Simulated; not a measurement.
# F started on an O site and an Al vacancy in corundum Al2O3, 119 atoms, charge 0

Aim: let the atoms about the defect relax, then find its formation energy, its levels in the gap and its spin by PBEsol and HSE06.

Program: an electronic-structure code, PAW, plane waves. These are calculated values, not measurements.

**1. Starting point**

119 atoms (47 Al, 71 O, 1 F); a = 9.548 Å, b = 9.548 Å, c = 13.014 Å, α = 90.00°, β = 90.00°, γ = 120.00°. All atoms were shaken off their sites by about 0.02 Å along each axis. Defect site 1: (0.680, 0.514, 0.583). Defect site 2: (0.667, 0.333, 0.519). Starting moments add up to 2 μB.

Plan of the steps: (2) PBEsol relaxation at the single k point (¼, ¼, ¼), on 1 × NVIDIA GB200 with 8 threads of Arm Neoverse-V2; (3) HSE06 single point at the single k point (¼, ¼, ¼), on 1 × NVIDIA GB200 with 8 threads of Arm Neoverse-V2.

**2. PBEsol relaxation in the fixed cell**

Contents of in.yaml:

```yaml
crystal:
  lattice:
    - [9.547862, 0.000000, 0.000000]
    - [-4.773931, 8.268691, 0.000000]
    - [0.000000, 0.000000, 13.013576]
  atoms:
    - { symbol: Al, position: [0.332959, 0.164520, 0.182956] }
    - { symbol: Al, position: [0.334794, 0.666153, 0.188191] }
    - { symbol: Al, position: [0.832839, 0.168227, 0.187217] }
    - { symbol: Al, position: [0.830847, 0.663398, 0.185173] }
    - { symbol: Al, position: [0.164447, 0.333885, 0.017093] }
    - { symbol: Al, position: [0.165286, 0.832350, 0.020729] }
    - { symbol: Al, position: [0.667607, 0.332695, 0.017427] }
    - { symbol: Al, position: [0.667597, 0.833215, 0.017118] }
    - { symbol: Al, position: [0.165384, 0.331091, 0.315140] }
    - { symbol: Al, position: [0.167660, 0.833182, 0.313217] }
    - { symbol: Al, position: [0.665974, 0.336261, 0.314031] }
    - { symbol: Al, position: [0.667794, 0.835353, 0.317179] }
    - { symbol: Al, position: [0.170380, 0.333308, 0.519148] }
    - { symbol: Al, position: [0.170341, 0.833966, 0.516939] }
    - { symbol: Al, position: [0.667220, 0.831646, 0.520425] }
    - { symbol: Al, position: [0.001737, 0.001589, 0.350749] }
    - { symbol: Al, position: [0.001031, 0.500990, 0.353152] }
    - { symbol: Al, position: [0.498551, 0.000900, 0.355180] }
    - { symbol: Al, position: [0.496809, 0.500803, 0.353535] }
    - { symbol: Al, position: [0.999020, 0.000511, 0.149480] }
    - { symbol: Al, position: [0.000444, 0.501351, 0.146742] }
    - { symbol: Al, position: [0.498131, 0.998254, 0.149259] }
    - { symbol: Al, position: [0.501296, 0.500209, 0.148385] }
    - { symbol: Al, position: [0.001983, 0.004457, 0.648190] }
    - { symbol: Al, position: [0.997912, 0.500078, 0.647753] }
    - { symbol: Al, position: [0.501400, 0.003068, 0.645493] }
    - { symbol: Al, position: [0.500023, 0.501568, 0.648244], spin: 0.222 }
    - { symbol: Al, position: [0.000186, 0.004073, 0.852699] }
    - { symbol: Al, position: [0.996958, 0.499406, 0.853313] }
    - { symbol: Al, position: [0.500987, 0.002507, 0.850525] }
    - { symbol: Al, position: [0.505189, 0.502954, 0.850339] }
    - { symbol: Al, position: [0.334638, 0.166200, 0.682319] }
    - { symbol: Al, position: [0.332074, 0.664301, 0.683946] }
    - { symbol: Al, position: [0.832261, 0.167121, 0.683385] }
    - { symbol: Al, position: [0.830946, 0.666233, 0.685146], spin: 0.222 }
    - { symbol: Al, position: [0.338763, 0.167816, 0.481944] }
    - { symbol: Al, position: [0.336928, 0.669329, 0.481330] }
    - { symbol: Al, position: [0.836796, 0.166284, 0.481120] }
    - { symbol: Al, position: [0.836809, 0.669689, 0.482647], spin: 0.222 }
    - { symbol: Al, position: [0.334715, 0.167142, 0.981008] }
    - { symbol: Al, position: [0.334947, 0.670502, 0.982044] }
    - { symbol: Al, position: [0.834821, 0.171270, 0.983064] }
    - { symbol: Al, position: [0.831550, 0.661971, 0.980858] }
    - { symbol: Al, position: [0.164333, 0.332735, 0.813848] }
    - { symbol: Al, position: [0.163601, 0.829999, 0.812604] }
    - { symbol: Al, position: [0.662559, 0.331783, 0.813806] }
    - { symbol: Al, position: [0.661762, 0.828157, 0.814830] }
    - { symbol: O, position: [0.156148, 0.001071, 0.251106] }
    - { symbol: O, position: [0.155166, 0.498941, 0.250195] }
    - { symbol: O, position: [0.654652, 0.003091, 0.251578] }
    - { symbol: O, position: [0.651039, 0.498689, 0.250947] }
    - { symbol: O, position: [0.335560, 0.015085, 0.082148] }
    - { symbol: O, position: [0.331750, 0.511330, 0.084711] }
    - { symbol: O, position: [0.829053, 0.010316, 0.083059] }
    - { symbol: O, position: [0.836325, 0.517235, 0.084703] }
    - { symbol: O, position: [0.998383, 0.151224, 0.249946] }
    - { symbol: O, position: [0.000499, 0.654459, 0.250190] }
    - { symbol: O, position: [0.494043, 0.149489, 0.251068] }
    - { symbol: O, position: [0.498276, 0.652175, 0.251333] }
    - { symbol: O, position: [0.344904, 0.348999, 0.253261] }
    - { symbol: O, position: [0.343055, 0.841917, 0.249456] }
    - { symbol: O, position: [0.851148, 0.349491, 0.249963] }
    - { symbol: O, position: [0.848808, 0.848941, 0.251091] }
    - { symbol: O, position: [0.179950, 0.171503, 0.081514] }
    - { symbol: O, position: [0.181702, 0.668199, 0.083822] }
    - { symbol: O, position: [0.683610, 0.166752, 0.081432] }
    - { symbol: O, position: [0.677729, 0.668675, 0.083650] }
    - { symbol: O, position: [0.180988, 0.015864, 0.583908] }
    - { symbol: O, position: [0.183067, 0.515288, 0.584525] }
    - { symbol: O, position: [0.680245, 0.015706, 0.583528] }
    - { symbol: O, position: [0.165106, 0.178884, 0.417619] }
    - { symbol: O, position: [0.166869, 0.683256, 0.415837] }
    - { symbol: O, position: [0.666645, 0.177348, 0.418337], spin: 0.222 }
    - { symbol: O, position: [0.671801, 0.682780, 0.414586] }
    - { symbol: O, position: [0.015217, 0.334752, 0.416709] }
    - { symbol: O, position: [0.017563, 0.836134, 0.417520] }
    - { symbol: O, position: [0.514765, 0.332931, 0.414646], spin: 0.222 }
    - { symbol: O, position: [0.515889, 0.833053, 0.415910] }
    - { symbol: O, position: [0.014798, 0.185259, 0.914997] }
    - { symbol: O, position: [0.009212, 0.679286, 0.918198] }
    - { symbol: O, position: [0.515796, 0.179964, 0.914747] }
    - { symbol: O, position: [0.514186, 0.683344, 0.917153] }
    - { symbol: O, position: [0.999800, 0.345080, 0.750261] }
    - { symbol: O, position: [0.001408, 0.845829, 0.750593] }
    - { symbol: O, position: [0.498897, 0.346630, 0.750770] }
    - { symbol: O, position: [0.499847, 0.846869, 0.748051] }
    - { symbol: O, position: [0.483950, 0.318096, 0.081527] }
    - { symbol: O, position: [0.489357, 0.821060, 0.082266] }
    - { symbol: O, position: [0.987726, 0.320927, 0.084896] }
    - { symbol: O, position: [0.983306, 0.817423, 0.079441] }
    - { symbol: O, position: [0.485610, 0.168239, 0.583464], spin: 0.222 }
    - { symbol: O, position: [0.487835, 0.667104, 0.582330] }
    - { symbol: O, position: [0.987117, 0.169377, 0.585790] }
    - { symbol: O, position: [0.985733, 0.664039, 0.584085] }
    - { symbol: O, position: [0.333656, 0.318692, 0.582959] }
    - { symbol: O, position: [0.334738, 0.818017, 0.585006] }
    - { symbol: O, position: [0.831940, 0.321642, 0.582214], spin: 0.222 }
    - { symbol: O, position: [0.836664, 0.823738, 0.582187] }
    - { symbol: O, position: [0.319450, 0.488844, 0.416402] }
    - { symbol: O, position: [0.322854, 0.988656, 0.417651] }
    - { symbol: O, position: [0.815330, 0.483713, 0.414160], spin: 0.222 }
    - { symbol: O, position: [0.822506, 0.987276, 0.415491] }
    - { symbol: O, position: [0.321308, 0.333643, 0.918597] }
    - { symbol: O, position: [0.316695, 0.836203, 0.913408] }
    - { symbol: O, position: [0.816085, 0.337577, 0.917998] }
    - { symbol: O, position: [0.818365, 0.834609, 0.918880] }
    - { symbol: O, position: [0.342577, 0.992423, 0.747700] }
    - { symbol: O, position: [0.346194, 0.497541, 0.750669] }
    - { symbol: O, position: [0.846749, 0.999027, 0.749240] }
    - { symbol: O, position: [0.847879, 0.499526, 0.749976] }
    - { symbol: O, position: [0.151478, 0.154424, 0.751041] }
    - { symbol: O, position: [0.149831, 0.653550, 0.751217] }
    - { symbol: O, position: [0.648539, 0.150605, 0.750297] }
    - { symbol: O, position: [0.651977, 0.650824, 0.748178] }
    - { symbol: O, position: [0.168251, 0.484331, 0.914036] }
    - { symbol: O, position: [0.164706, 0.986029, 0.915995] }
    - { symbol: O, position: [0.667201, 0.485510, 0.915996] }
    - { symbol: O, position: [0.667029, 0.986726, 0.914141] }
    - { symbol: F, position: [0.679327, 0.513925, 0.583168], spin: 0.222 }
  symmetry: { detect: false }
kpoints:
  mp_grid: { grid: [1, 1, 1], shift: [0.25, 0.25, 0.25] }
hamiltonian:
  xc: pbesol
magnetization:
  spin_polarized: true
scf:
  occupations: { method: fermi_dirac, width: 0.01 }
relax:
  f_tol: 0.03
  max_steps: 80
  escape_saddle: false
  adjacent_minimum: "off"
output:
  forces: true
  eigenvalues: true
  populations: true
```

Launch:

```bash
dft run in.yaml --threads 8 --pin off --max-ram 118750MiB --runs-dir r --events-out ev --progress --plain --backend cuda --devices 0, --max-vram 170GiB
```

Further steps of the session: HSE06 on the final geometry.

**Question.** What will these runs give? Wanted: for each run, formation energy; host gap; top filled to lowest empty; moment.

The runs gave:

| level | time | formation energy (eV) | host gap (eV) | top filled to lowest empty (eV) | moment (μB) |
| --- | --- | --- | --- | --- | --- |
| PBEsol, relaxation | 15 s (GPU) | 9.26 | 6.03 | 0.06 | 2.00 |
| HSE06 | 53 s (GPU) | 10.32 | 8.00 | 0.59 | 2.00 |

```
            quantity                              value
          relaxation  10 recorded steps, 2.32 eV gained
       largest shift                       0.20 Å (O97)
largest local moment                      +0.55 μB on O
```

**In words.** Relaxation gains 2.32 eV, with shifts up to 0.20 Å (O97). The formation energy goes from 9.26 eV (PBEsol) to 10.32 eV (HSE06). The reservoirs are the elements' reference phases; where the defect changes the composition, the value depends on that choice. HSE06 puts 7 localised levels over 0.1 eV inside the gap, at 0.34 (filled), 0.37 (filled), 0.46 (filled), 0.69 (filled) eV (the lowest four), the tightest of them shared by about 5 atoms. The host's edges were read at Γ, so band-like levels at this k point need not coincide with them. One k point and a cell of this size can leave errors of several tenths of an eV.
